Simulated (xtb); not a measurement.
**GFN2-xTB run of CH4AlFOSi (SMILES F[SiH]1O[CH2][AlH]1)**

Aim: the energy difference between two shapes of CH4AlFOSi at GFN2-xTB, from 2 runs. 

Program for the calculation: xtb 6.7.1.

4 further runs of the same task are left out: 4 set aside as unsound or not needed.

## (1) The structure to begin with

CH4AlFOSi: 9 atoms, total charge 0, spin state singlet. SMILES: `F[SiH]1O[CH2][AlH]1`. Geometry: optimised at GFN2-xTB.

Bond lengths: F1–Si2 1.630 Å, Si2–O3 1.648 Å, O3–C4 1.425 Å, Si2–Al5 2.417 Å, C4–Al5 2.052 Å, Si2–H6 1.461 Å, C4–H7 1.100 Å, C4–H8 1.102 Å, Al5–H9 1.563 Å. Some angles: F1–Si2–O3 108.7°, F1–Si2–Al5 112.4°, O3–Si2–Al5 72.8°, Si2–O3–C4 122.9°, O3–C4–Al5 89.6°, Si2–Al5–C4 73.8°, F1–Si2–H6 100.5°, O3–Si2–H6 100.2°, Al5–Si2–H6 147.0°, O3–C4–H7 107.5°.

## (2) Energy and gradient at GFN2-xTB

coord

```
$coord
      2.337383346288      3.062792513748     -2.780316252639  f
      1.821393627959      2.059423530617      0.086492764724  si
      1.646858523089     -1.049081458086      0.037378782745  o
     -0.691620864352     -2.382698978757      0.059885420889  c
     -2.553171172459      0.942500904657      0.780381300425  al
      4.328927914509      2.390692520264      1.192039239414  h
     -0.512928362007     -3.937849093018      1.427121169317  h
     -0.948680309085     -3.281074778404     -1.802118421488  h
     -5.260921941913      2.107781622146      0.967010652493  h
$end
```

Command:

```bash
$ xtb coord --json --gfn2 -u 0 --grad > run.log
```

The program printed:

```text
* xtb version 6.7.1
[...]
          :  # basis functions                  36          :
[...]
          :  # electrons                        28          :
[...]
          :  Hamiltonian                  GFN2-xTB          :
[...]
          :  net charge                          0          :
          :  unpaired electrons                  0          :
[...]
   *** convergence criteria satisfied after 14 iterations ***
[...]
         ::                     SUMMARY                     ::
         :::::::::::::::::::::::::::::::::::::::::::::::::::::
         :: total energy             -15.828644275750 Eh    ::
         :: gradient norm              0.000712363306 Eh/a0 ::
         :: HOMO-LUMO gap              3.116288769304 eV    ::
         ::.................................................::
         :: SCC energy               -15.915668587477 Eh    ::
         :: -> isotropic ES            0.064495775015 Eh    ::
         :: -> anisotropic ES         -0.000905572109 Eh    ::
         :: -> anisotropic XC         -0.008996319767 Eh    ::
         :: -> dispersion             -0.005067434097 Eh    ::
         :: repulsion energy           0.087024311728 Eh    ::
         :: add. restraining           0.000000000000 Eh    ::
         :: total charge               0.000000000000 e     ::
         :::::::::::::::::::::::::::::::::::::::::::::::::::::
[...]
        14        2.0000           -0.3740520             -10.1785 (HOMO)
        15                         -0.2595305              -7.0622 (LUMO)
[...]
     #   Z          covCN         q      C6AA      α(0)
     1   9 f        0.705    -0.303    12.362     4.152
     2  14 si       3.366     0.536   109.430    20.782
     3   8 o        1.807    -0.401    20.821     6.162
     4   6 c        3.593    -0.049    22.123     6.813
     5  13 al       2.793     0.338    94.159    19.782
     6   1 h        0.919    -0.044     3.958     3.111
     7   1 h        0.923     0.049     2.328     2.386
     8   1 h        0.923     0.046     2.371     2.408
     9   1 h        0.878    -0.172     8.980     4.691
[...]
molecular dipole:
                 x           y           z       tot (Debye)
 q only:       -0.571       0.219       0.901
   full:       -0.581      -0.165       0.780       2.508
molecular quadrupole (traceless):
[...]
          | TOTAL ENERGY              -15.828644275750 Eh   |
          | GRADIENT NORM               0.000712363306 Eh/α |
          | HOMO-LUMO GAP               3.116288769304 eV   |
           -------------------------------------------------
[...]
```

Standard error:

```text
normal termination of xtb
```

Run time: 0.034 s. Hardware: 1 thread of Intel Xeon Platinum 8488C (Sapphire Rapids), shared host.

## (3) The distorted shape: the charge distribution at GFN2-xTB

input.inp

```
$chrg 0
$spin 0
$scc
   guess=goedecker
$end
```

in.coord

```
$coord angs
     1.2383240     1.5470580    -1.4751420  F
     0.9832420     1.1195450     0.1460870  Si
     0.8483420    -0.6243580    -0.0240240  O
    -0.3487800    -1.2287870     0.0673030  C
    -1.3564890     0.5462300     0.3876610  Al
     2.3014420     1.2438450     0.7068800  H
    -0.2758290    -2.0814830     0.7191850  H
    -0.5067040    -1.7106690    -0.9803550  H
    -2.7837470     1.0094660     0.5202830  H
$end
```

Command:

```bash
$ xtb in.coord --gfn 2 --lmo --iterations 30 -I input.inp -v --parallel 1 | tee out.txt
```

The program printed:

```text
* xtb version 6.7.1
[...]
          :  # basis functions                  36          :
[...]
          :  # electrons                        28          :
[...]
          :  Hamiltonian                  GFN2-xTB          :
[...]
          :  net charge                          0          :
          :  unpaired electrons                  0          :
[...]
   *** convergence criteria satisfied after 14 iterations ***
[...]
         ::                     SUMMARY                     ::
         :::::::::::::::::::::::::::::::::::::::::::::::::::::
         :: total energy             -15.814349059968 Eh    ::
         :: gradient norm              0.111666844184 Eh/a0 ::
         :: HOMO-LUMO gap              2.903097316407 eV    ::
         ::.................................................::
         :: HOMO orbital eigv.       -10.183955188994 eV    ::
         :: LUMO orbital eigv.        -7.280857872586 eV    ::
         ::.................................................::
         :: SCC energy               -15.897835488162 Eh    ::
         :: -> isotropic ES            0.071473815773 Eh    ::
         :: -> anisotropic ES         -0.002395431477 Eh    ::
         :: -> anisotropic XC         -0.010466315670 Eh    ::
         :: -> dispersion             -0.005077971383 Eh    ::
         :: repulsion energy           0.083486428194 Eh    ::
         :: add. restraining           0.000000000000 Eh    ::
         :: total charge              -0.000000000000 e     ::
[...]
        14        2.0000           -0.3742535             -10.1840 (HOMO)
        15                         -0.2675666              -7.2809 (LUMO)
[...]
     #   Z          covCN         q      C6AA      α(0)
     1   9 F        0.702    -0.319    12.550     4.183
     2  14 Si       3.360     0.546   109.846    20.857
     3   8 O        1.765    -0.416    21.134     6.208
     4   6 C        3.581    -0.029    21.836     6.783
     5  13 Al       2.760     0.340    94.162    19.785
     6   1 H        0.924    -0.021     3.459     2.908
     7   1 H        0.926     0.035     2.514     2.479
     8   1 H        0.907     0.018     2.769     2.603
     9   1 H        0.888    -0.153     7.875     4.392
[...]
molecular dipole:
                 x           y           z       tot (Debye)
 q only:       -0.572       0.595       1.139
   full:       -0.599       0.276       1.082       3.222
molecular quadrupole (traceless):
[...]
          | TOTAL ENERGY              -15.814349059968 Eh   |
          | GRADIENT NORM               0.111666844184 Eh/α |
          | HOMO-LUMO GAP               2.903097316407 eV   |
           -------------------------------------------------
[...]
```

Standard error:

```text
normal termination of xtb
```

Wall time 0.033 s (1 thread of Intel Xeon Platinum 8488C (Sapphire Rapids), shared host).

Atomic charges (e):

| atom | Mulliken |
| --- | --- |
| F1 | -0.319 |
| Si2 | +0.546 |
| O3 | -0.416 |
| C4 | -0.029 |
| Al5 | +0.340 |
| H6 | -0.021 |
| H7 | +0.035 |
| H8 | +0.018 |
| H9 | -0.153 |

## (4) What came out

Level: GFN2-xTB.

```
                                       quantity          value
                      first shape: total energy   -15.82864 Eh
                     first shape: dipole moment         2.51 D
                       first shape: HOMO energy      -10.18 eV
                       first shape: LUMO energy       -7.06 eV
                     first shape: HOMO–LUMO gap        3.12 eV
                 first shape: dispersion energy  -13.30 kJ/mol
          first shape: largest force on an atom     0.021 eV/Å
    first shape: mean polarisability (D4 model)     70.3 bohr³
                  distorted shape: total energy   -15.81435 Eh
                 distorted shape: dipole moment         3.22 D
                   distorted shape: HOMO energy      -10.18 eV
                   distorted shape: LUMO energy       -7.28 eV
                 distorted shape: HOMO–LUMO gap        2.90 eV
             distorted shape: dispersion energy  -13.33 kJ/mol
distorted shape: mean polarisability (D4 model)     70.2 bohr³
         energy change with the atoms displaced       0.389 eV
```

What this shows: With the atoms displaced the energy rises by 0.39 eV (9.0 kcal/mol). Mulliken charges (first shape) run from -0.40 on O3 to +0.54 on Si2. Mulliken charges (distorted shape) run from -0.42 on O3 to +0.55 on Si2.
